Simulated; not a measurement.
**BaSi3 (AuCu3 type): exact exchange against the cheap answer (a further series)**

How far do hybrid functionals move BaSi3 (AuCu3 type) from its cheap description, and at what price? The cell was built by placing the elements on the sites of a structure type; the runs don't test whether it is the stable form.

Method: DFT at several levels, plane waves, PAW.

2 further runs of the same task are left out: 2 set aside as unsound or not needed.

### Step 1. The structure to begin with

Symmetry: Pm-3m, No. 221, cubic system. Conventional cell: a = 4.488 Å, b = 4.488 Å, c = 4.488 Å, α = 90.00°, β = 90.00°, γ = 90.00°. Around Ba (site symmetry m-3m) lie 12 Si at 3.17 Å. Si (site symmetry 4/mmm) has 4 Ba at 3.17 Å and 8 Si at 3.17 Å as nearest neighbours.

Coordinates:

```xyz
4
Lattice="4.4880 0.0000 0.0000 0.0000 4.4880 0.0000 0.0000 0.0000 4.4880" Properties=species:S:1:pos:R:3 pbc="T T T"
Ba    0.0000    0.0000    0.0000
Si    0.0000    2.2440    2.2440
Si    2.2440    2.2440    0.0000
Si    2.2440    0.0000    2.2440
```

An earlier run at PBE left this cell at 22.599 Å³/atom and -0.02 GPa (6×6×6 mesh), no gap.

The cell stays fixed from here on.

Levels to run, all on a 4×4×4 mesh: HSE06 form (fraction 0.3); PBE0 form (fraction 0.5); revPBE0. Hardware: 4 threads of Arm Neoverse N1, shared host.

An earlier series ran PBE on this mesh: volume 22.599 Å³/atom, pressure -1.10 GPa, a metal on this mesh.

### Step 2. HSE06 form (fraction 0.3)

input.yaml

```yaml
crystal:
  lattice:
    - [4.4879836367, 0.0, 0.0]
    - [0.0, 4.4879836367, 0.0]
    - [0.0, 0.0, 4.4879836367]
  atoms:
    - { symbol: Ba, position: [0.0, 0.0, 0.0] }
    - { symbol: Si, position: [0.0, 0.5, 0.5] }
    - { symbol: Si, position: [0.5, 0.5, 0.0] }
    - { symbol: Si, position: [0.5, 0.0, 0.5] }
basis:
  ecutwfc: 420
  ecutrho_ratio: 4
kpoints:
  mp_grid: { grid: [4, 4, 4] }
hamiltonian:
  xc: { preset: hse06, exx: { coeff: 0.3, omega: 0.20787 } }
scf:
  occupations: { method: gaussian, width: 0.05 }
  n_extra_bands: 11
output:
  forces: true
  stress: true
  eigenvalues: true
  populations: true
  dos: { projected: true, de: 0.02 }
```

Started as:

```bash
$ dft run input.yaml --threads 4 --pin off --max-ram 6144MiB --backend cpu --events-out ev --progress --plain --runs-dir out
```

The log of the run:

```text
Warning: output.stress: scf.convergence.dr2_threshold = 1e-7 eV (the SCF's general default) is looser than the 4e-10 eV advised for a printed stress (1e-10 eV for each atom of the cell: 4). What an SCF threshold leaves in a stress goes as its square root, and in the free energy as the threshold itself, and one threshold admits the most on a small cell: of the crystals measured, under no hybrid functional and no lock of the moments, on runs that ended without the residual-converged pass, on stresses that held no estimate of that error, the worst erred by over 100 MPa in a component at 1e-7 eV an atom and by under 5 at 1e-10. Set scf.convergence.dr2_threshold to 4e-10 eV or tighter. The threshold is an SCF's pass mark: one that does not reach it within its budget of iterations ends unconverged, or closes short of it on a stop that the run arms, and scf.convergence.dr2_threshold's page says what that costs each kind of run
Warning: output.stress: scf.exx.energy_threshold = 1e-6 eV is looser than the 4e-8 eV advised for a stress under a hybrid functional (1e-8 eV for each atom of the cell: 4). Every SCF of the exchange loop can meet its threshold on dr2 while the loop round them stops early: no threshold on dr2 bounds what that leaves in the stress. Set scf.exx.energy_threshold to 4e-8 eV or tighter. The threshold is the loop's pass mark: a loop that does not reach it within its budget of cycles ends unconverged, and scf.exx.energy_threshold's page has the law
Warning: RAYON_NUM_THREADS=4 ignored (pool sized by the plan → 4); use --threads N
scf.n_extra_bands = 11 over 11 filled bands (N_el = 22.0): the run solves 22 bands
Engine: dft, aarch64-unknown-linux-gnu
Pseudopotentials: kind: paw
Pseudopotential: Ba, paw, valence charge 10, recommended cutoff 420 eV (normal), Ba.paw
Pseudopotential: Si, paw, valence charge 4, recommended cutoff 420 eV (normal), Si.paw
Functional definition: unnamed
  parameter a_1 = 0.3
  parameter omega_1 = 0.20787/angstrom
  exchange = pbe_x + (-a_1)*pbe_x_sr(omega_1) + a_1*exact_x_sr(omega_1)
  correlation = pbe_c
Crystal: 4 atoms, lattice volume = 90.397 Å³
Basis set: ecut = 420 eV, 1791 PW (Γ), exchange–correlation on 60×60×60 points (8 copies of the dense FFT grid, shifted against one another)
Bands: 22, of which v1, the nominal top of the filled ones, is band 11 counted from 1 (10 counted from 0)
Symmetry: 48 space group operations
Space group: Pm-3m (ITA 221), of the structure as read, at distance tolerance 4.5e-5 Å
k-points: 10 of 64
Non-local potential: Ba, projectors of the file, l = 0: 3, l = 1: 2, l = 2: 2, l = 3: 2
Non-local potential: Si, projectors of the file, l = 0: 2, l = 1: 2, l = 2: 2
PAW form: soft (Blöchl's): semilocal exchange-correlation on the pseudo side does not see the compensation charge
PAW frozen core: Ba, regenerated for the run's functional, and the local potential with it (the file was generated under x = pbe(κ = 0.804, μ = 0.2195149727645171), c = pbe(β = 0.06672455060314922))
PAW frozen core: Si, regenerated for the run's functional, and the local potential with it (the file was generated under x = pbe(κ = 0.804, μ = 0.2195149727645171), c = pbe(β = 0.06672455060314922))
PAW one-centre angular grid: Ba, 194 points (default); XC on 64 Gauss nodes
PAW one-centre angular grid: Si, 110 points (default); XC on 64 Gauss nodes
Initial density: superposition of atomic densities (neutral atoms: chi_scale 0, normalization atom), corrected by the library's trained network
Initial wavefunctions: pseudopotential atomic-orbital guess
Functional: x = pbe(κ = 0.804, μ = 0.2195149727645171), c = pbe(β = 0.06672455060314922), warm-up for x = pbe(κ = 0.804, μ = 0.2195149727645171) + 0.3 (exact − pbe) at short range (hse, ω = 0.20787 Å⁻¹), c = pbe(β = 0.06672455060314922)
SCF iter   1: F=—  HF=-7855.485563 eV  |F-HF|=—  |Δ(HF+E_count)|=         —  Δρ=1.90e-3  dr2=4.35e-3  ethr=1.77e-3  ⟨swp⟩=12.1  Hψ=1311  notcnv=0
preconditioner: auto → none  [insulator: Δε(μ)=0.283 eV  Ē_g=10.777 eV  σ=0.050 eV  W_gap=0.92  n_scr=18 (ndim 8)  ℏωp=17.5 eV  f_vac=0.000  D(μ)=1.63/eV (n_scr^D=6)]
SCF iter   2: F=—  HF=-7855.485048 eV  |F-HF|=—  |Δ(HF+E_count)|=   5.15e-4  Δρ=7.82e-4  dr2=5.64e-4  ethr=1.98e-5  ⟨swp⟩=5.1  Hψ=599  notcnv=0  defer=6
iter 3 solved again at ethr=2.31e-8 eV; its pass at ethr=2.56e-6 eV (dr2=5.08e-6 eV) is discarded
SCF iter   3: F=—  HF=-7855.485170 eV  |F-HF|=—  |Δ(HF+E_count)|=   1.22e-4  Δρ=1.09e-4  dr2=6.03e-6  ethr=2.31e-8  ⟨swp⟩=5.2  Hψ=973  notcnv=0  defer=2
SCF iter   4: F=—  HF=-7855.485180 eV  |F-HF|=—  |Δ(HF+E_count)|=   9.68e-6  Δρ=2.29e-5  dr2=8.66e-7  ethr=2.31e-8  ⟨swp⟩=3.8  Hψ=449  notcnv=0  defer=2
SCF iter   5: F=—  HF=-7855.485179 eV  |F-HF|=—  |Δ(HF+E_count)|=   1.79e-7  Δρ=7.39e-6  dr2=4.18e-8  ethr=3.93e-9  ⟨swp⟩=3.8  Hψ=382  notcnv=0  defer=2
SCF iter   6: F=—  HF=-7855.485179 eV  |F-HF|=—  |Δ(HF+E_count)|=   3.65e-8  Δρ=1.83e-6  dr2=5.93e-9  ethr=1.90e-10  ⟨swp⟩=4.3  Hψ=503  notcnv=0
SCF iter   7: F=-7855.485179 eV  HF=-7855.485179 eV  |F-HF|=1.18e-10  |Δ(HF+E_count)|=   2.33e-9  Δρ=3.25e-7  dr2=1.67e-10  ethr=2.69e-11  ⟨swp⟩=3.4  Hψ=390  notcnv=0
SCF 1 converged in 7 iterations: F = -7855.485179 eV  dr2 = 1.67e-10
Initial density: handed on by an earlier stage of this run
Initial wavefunctions: those handed on with the density
Functional: x = pbe(κ = 0.804, μ = 0.2195149727645171) + 0.3 (exact − pbe) at short range (hse, ω = 0.20787 Å⁻¹), c = pbe(β = 0.06672455060314922)
Exchange kernel: α = 0.3000, screened, ω = 0.2079 Å⁻¹, Wigner–Seitz truncation, v(0) = 1042.2516 eV·Å³, q-mesh 4×4×4, nearest image of the exchange supercell L = 17.95 Å, pair-density grid 18×18×18, without the augmentation charges, whose exchange is taken in its separable form by FFT convolution over the k-point mesh (sized by the pseudopotential files, 30×30×30 at the most), smooth part of the exact exchange by density-matrix convolution
Frozen-core exchange: fock
iter 1 solved again at ethr=4.76e-5 eV; its pass at ethr=1.00e-1 eV (dr2=1.05e-2 eV) is discarded
SCF iter   1: F=—  HF=-7862.385386 eV  |F-HF|=—  |Δ(HF+E_count)|=         —  Δρ=3.23e-3  dr2=1.38e-2  ethr=4.76e-5  ⟨swp⟩=7.1  Hψ=1344  notcnv=0
preconditioner: auto → none  [insulator: Δε(μ)=0.361 eV  Ē_g=12.417 eV  σ=0.050 eV  W_gap=0.92  n_scr=18 (ndim 8)  ℏωp=17.5 eV  f_vac=0.000  D(μ)=1.63/eV (n_scr^D=6)]
SCF iter   2: F=—  HF=-7862.378793 eV  |F-HF|=—  |Δ(HF+E_count)|=   6.59e-3  Δρ=1.17e-3  dr2=1.97e-3  ethr=4.76e-5  ⟨swp⟩=2.4  Hψ=367  notcnv=0
SCF iter   3: F=—  HF=-7862.382367 eV  |F-HF|=—  |Δ(HF+E_count)|=   3.57e-3  Δρ=3.64e-4  dr2=1.58e-4  ethr=6.91e-6  ⟨swp⟩=4.3  Hψ=547  notcnv=0  defer=1
SCF iter   4: F=—  HF=-7862.382314 eV  |F-HF|=—  |Δ(HF+E_count)|=   5.29e-5  Δρ=7.43e-5  dr2=8.29e-6  ethr=6.17e-7  ⟨swp⟩=4.1  Hψ=423  notcnv=0
SCF iter   5: F=-7862.382355 eV  HF=-7862.382355 eV  |F-HF|=7.67e-7  |Δ(HF+E_count)|=   4.14e-5  Δρ=4.73e-5  dr2=1.82e-6  ethr=1.88e-8  ⟨swp⟩=4.8  Hψ=727  notcnv=0  defer=1
SCF 2 stopped early in 5 iterations: F = -7862.382355 eV  dr2 = 1.82e-6
hybrid outer 1: dexx = +4.802e-3 eV, tail = 9.11e-6 eV
Exchange kernel: α = 0.3000, screened, ω = 0.2079 Å⁻¹, Wigner–Seitz truncation, v(0) = 1042.2516 eV·Å³, q-mesh 4×4×4, nearest image of the exchange supercell L = 17.95 Å, pair-density grid 18×18×18, without the augmentation charges, whose exchange is taken in its separable form by FFT convolution over the k-point mesh (sized by the pseudopotential files, 30×30×30 at the most), smooth part of the exact exchange by density-matrix convolution
Frozen-core exchange: fock
SCF iter   1: F=—  HF=-7862.382376 eV  |F-HF|=—  |Δ(HF+E_count)|=         —  Δρ=1.85e-5  dr2=1.21e-7  ethr=2.07e-7  ⟨swp⟩=7.0  Hψ=682  notcnv=0
preconditioner: auto → none  [insulator: Δε(μ)=0.363 eV  Ē_g=12.419 eV  σ=0.050 eV  W_gap=0.92  n_scr=18 (ndim 8)  ℏωp=17.5 eV  f_vac=0.000  D(μ)=1.63/eV (n_scr^D=6)]
SCF iter   2: F=—  HF=-7862.382376 eV  |F-HF|=—  |Δ(HF+E_count)|=   8.35e-8  Δρ=1.01e-5  dr2=3.59e-8  ethr=5.15e-10  ⟨swp⟩=4.5  Hψ=520  notcnv=0  defer=7
SCF iter   3: F=-7862.382376 eV  HF=-7862.382376 eV  |F-HF|=1.90e-9  |Δ(HF+E_count)|=   7.59e-9  Δρ=4.63e-6  dr2=5.73e-9  ethr=1.55e-10  ⟨swp⟩=3.9  Hψ=409  notcnv=0  defer=8
SCF 3 converged in 3 iterations: F = -7862.382376 eV  dr2 = 5.73e-9
  Residual-converged pass: ⟨swp⟩=4.0  Hψ=473  notcnv=0  max |occ|·‖R‖ = 2.2e-6 eV (tolerance 2.4e-6 eV)  dr2=5.48e-9  dr2_onsite=2.80e-10  max |Δocc| = 1.8e-28
hybrid outer 2: dexx = +1.422e-7 eV, tail = 1.58e-8 eV, Δε = 1.06e-3 eV (about 5.29e-5 eV left of the loop's levels)
hybrid SCF converged: 2 outer / 8 inner (+7 warm-up), last move |dexx| = 1.42e-7 eV, tail = 1.58e-8 eV
Stability not checked: this state was not tested for a lower state beside it, because the functional holds exact exchange (a hybrid, or Hartree-Fock), whose exchange loop this test does not read (fock_operator; see scf.lower_state_search)
Free energy (F): -7862.382376 eV
Frozen-core exchange: fock
Harris-Foulkes:  -7862.382376 eV  (|F-HF|=1.90e-9)
Internal energy: -7862.380343 eV  (E = F + TS)
E sigma→0 (E₀):  -7862.381359 eV
Entropy (-TS):   -0.002033 eV (-0.508 meV/atom)
Fermi energy:    8.540402 eV
--- Per-component energies (eV) ---
  E_band       = -18.394350
  E_kinetic    = 282.566372
  E_local      = -283.379170  (includes V_loc(G=0)·N_el)
  E_nonlocal   = 131.503759
  E_hartree    = 95.286463
  E_xc         = -256.975861
  E_vxc        = -212.382974  (∫ρ·V_xc dr)
  E_exx        = -40.401510  (= α·E_x^exact, valence–valence)
  E_paw        = -6802.940944  (= ΣΔE_a)
  E_vpaw       = -46.472160  (= ΣTr[D̂ρ^β])
  E_aug_tail   = 0.000021  (compensation charges beyond the density's cutoff)
  E_ewald      = -987.648689
  E_core_change = -0.390787  (= ΣΔE_core)
  E_smearing   = -0.002033  (= −TS)
  E_closure    = 0.000002  (closes the sum)
  Σ components = -7862.382376   (vs F -7862.382376, Δ=0.00e0)
--- Forces (eV/Å), atoms counted from 1 ---
  atom   1  Ba    -0.00000000     0.00000000    -0.00000000
  atom   2  Si    -0.00000000     0.00000000     0.00000000
  atom   3  Si    -0.00000000    -0.00000000     0.00000000
  atom   4  Si    -0.00000000     0.00000000    -0.00000000
  max |Σ_I F_I| component: 1.92e-30 eV/Å
--- Stress (GPa, compression-positive) ---
       -2.392683       0.000000       0.000000
        0.000000      -2.392683       0.000000
        0.000000       0.000000      -2.392683
  P = ⅓ Tr σ = -2.3927 GPa (-23.927 kbar)
--- Band table (eV; the first three rows and the last of 10) ---
  k-point 0: bands = ["-20.7409", "-5.0362", "-5.0362", "-5.0362", "-3.0817", "2.4268", "2.4268", "6.1673", "6.1673", "6.1673", "10.1792", "10.1792", "10.1792", "11.7847", "11.7847", "11.7847", "12.0023", "12.1920", "12.1920", "14.5152", "14.5152", "14.5152"]
  k-point 1: bands = ["-20.7258", "-5.6591", "-4.9873", "-4.9873", "-2.1394", "1.4508", "2.7706", "5.9473", "5.9473", "7.1468", "7.9549", "9.0864", "9.0864", "12.1299", "12.2883", "13.0116", "13.1585", "13.1585", "14.4122", "14.4789", "14.4789", "15.1188"]
  k-point 2: bands = ["-20.7106", "-6.0852", "-4.9373", "-4.9373", "-0.5343", "-0.3354", "3.2595", "5.6469", "5.6469", "6.5648", "8.8803", "8.8803", "9.6249", "9.8933", "12.2113", "12.2113", "12.6691", "14.2934", "15.0043", "15.8421", "17.3690", "18.1128"]
  k-point 9: bands = ["-20.6578", "-5.4433", "-5.4433", "-5.4433", "0.2193", "0.2193", "0.2193", "3.1777", "6.5441", "6.5441", "6.5441", "13.4113", "13.8978", "13.8978", "13.8978", "14.7360", "14.7360", "14.9569", "14.9569", "15.7009", "15.7009", "15.7009"]
--- Löwdin populations: 4 sites ---
  site symbol       q [e]
     0     Ba      8.2295
     1     Si      4.4078
     2     Si      4.4078
     3     Si      4.4078
  spilling = 0.024872 (of n_electrons = 22.000000)
```

Run time: 23 s. Hardware: 4 threads of Arm Neoverse N1, shared host; peak memory 1.2 GiB.

Read off: volume 22.599 Å³/atom, pressure -2.39 GPa, a metal on this mesh.

States per cell in windows of 1 eV (zero at the Fermi level), total and by projection:

```csv
from,to,total,Si 3p,Si 3s
-7,-6,1.40,0.19,1.11
-6,-5,0.13,0.01,0.12
-5,-4,0.10,0.09,0.01
-4,-3,1.13,0.95,0.09
-3,-2,2.71,2.32,0.13
-2,-1,2.43,1.98,0.17
-1,0,1.55,1.26,0.10
0,1,1.92,1.51,0.19
1,2,1.76,1.34,0.18
2,3,1.69,1.25,0.14
3,4,2.31,1.49,0.11
4,5,2.60,1.18,0.04
```

Below -7 eV the file holds 4.2 more states, down to its end at -10 eV.

(Part 1 of 3 ends here.)
